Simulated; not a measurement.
# ZrH₂ (quintet): trial inputs and their diagnosis

2 inputs are run for ZrH₂ (quintet) as typed; the log has to tell whether the result can be used and what must change.

Program: an electronic-structure code, Gaussian basis. Level of theory: the settings change from run to run. These are calculated values, not measurements.

21 further runs of the same task are left out: 6 for a known fault of the program, 7 that didn't finish, 8 set aside as unsound or not needed.

## (1) The system

The geometry is a PBE0/def2-TZVP stationary point (not a proven minimum). No spin-orbit coupling is included. Elements past krypton take def2 core potentials.

3 atoms, charge 0, spin multiplicity 5.

Atoms are counted from 1 here; the program's logs count them from 0.

Bond lengths: Zr1–H2 1.969 Å, Zr1–H3 1.969 Å. Angles: H2–Zr1–H3 180.0°.

## (2) Try 1

in.yaml

```yaml
crystal:
  periodic: [false, false, false]
  atoms:
    - {symbol: Zr, position_ang: [0.000000, 0.000000, 0.000000]}
    - {symbol: H, position_ang: [0.000000, 0.000000, -1.968800]}
    - {symbol: H, position_ang: [0.000000, 0.000000, 1.968800]}
basis:
  gaussian: {orbitals: def2-SVPD}
magnetization: {spin_polarized: false, initial_magnetization: 5}
correlation: {method: bccd, electrons: outside_noble_gas}
scf: {lower_state_search: off}
```

On the command line:

```bash
> dft run in.yaml --threads 1 --pin off --events-out ev --progress --plain --max-ram 2393MiB
```

The program printed:

```text
Error: a molecule whose nuclei and cores have a total charge of 14 cannot have a net charge of 0 together with 5 unpaired electrons
```

Run time: 0.03 s. Hardware: 1 thread of Arm Neoverse V2, shared host.

What is wrong: The run was refused. The number of unpaired electrons doesn't fit the electron count. To mend it, make charge and initial_magnetization agree.

## (3) Try 2

in.yaml

```yaml
crystal:
  periodic: [false, false, false]
  atoms:
    - {symbol: Zr, position_ang: [0.000000, 0.000000, 0.000000]}
    - {symbol: H, position_ang: [0.000000, 0.000000, -1.968800]}
    - {symbol: H, position_ang: [0.000000, 0.000000, 1.968800]}
basis:
  gaussian: {orbitals: def2-TZVP}
magnetization: {spin_polarized: false, initial_magnetization: 4}
correlation: {method: fic_mrcisd_q, electrons: outside_noble_gas}
scf: {lower_state_search: light}
output: {forces: true}
```

Same command.

The program printed:

```text
Error: this correlation method needs an active space: name one as the reference
```

Run time: 0.03 s. Hardware: 1 thread of Arm Neoverse V2, shared host.

What is wrong: The run was refused. This method needs an active space and has none. Cure: add an active_space block.

## (4) Summary

| try | level | ended | cause | time |
| --- | --- | --- | --- | --- |
| 1 | BCCD on ROHF/def2-SVPD | refused | the number of unpaired electrons doesn't fit the electron count | 0.03 s |
| 2 | 'fic_mrcisd_q'/def2-TZVP | refused | this method needs an active space and has none | 0.03 s |

2 refused.
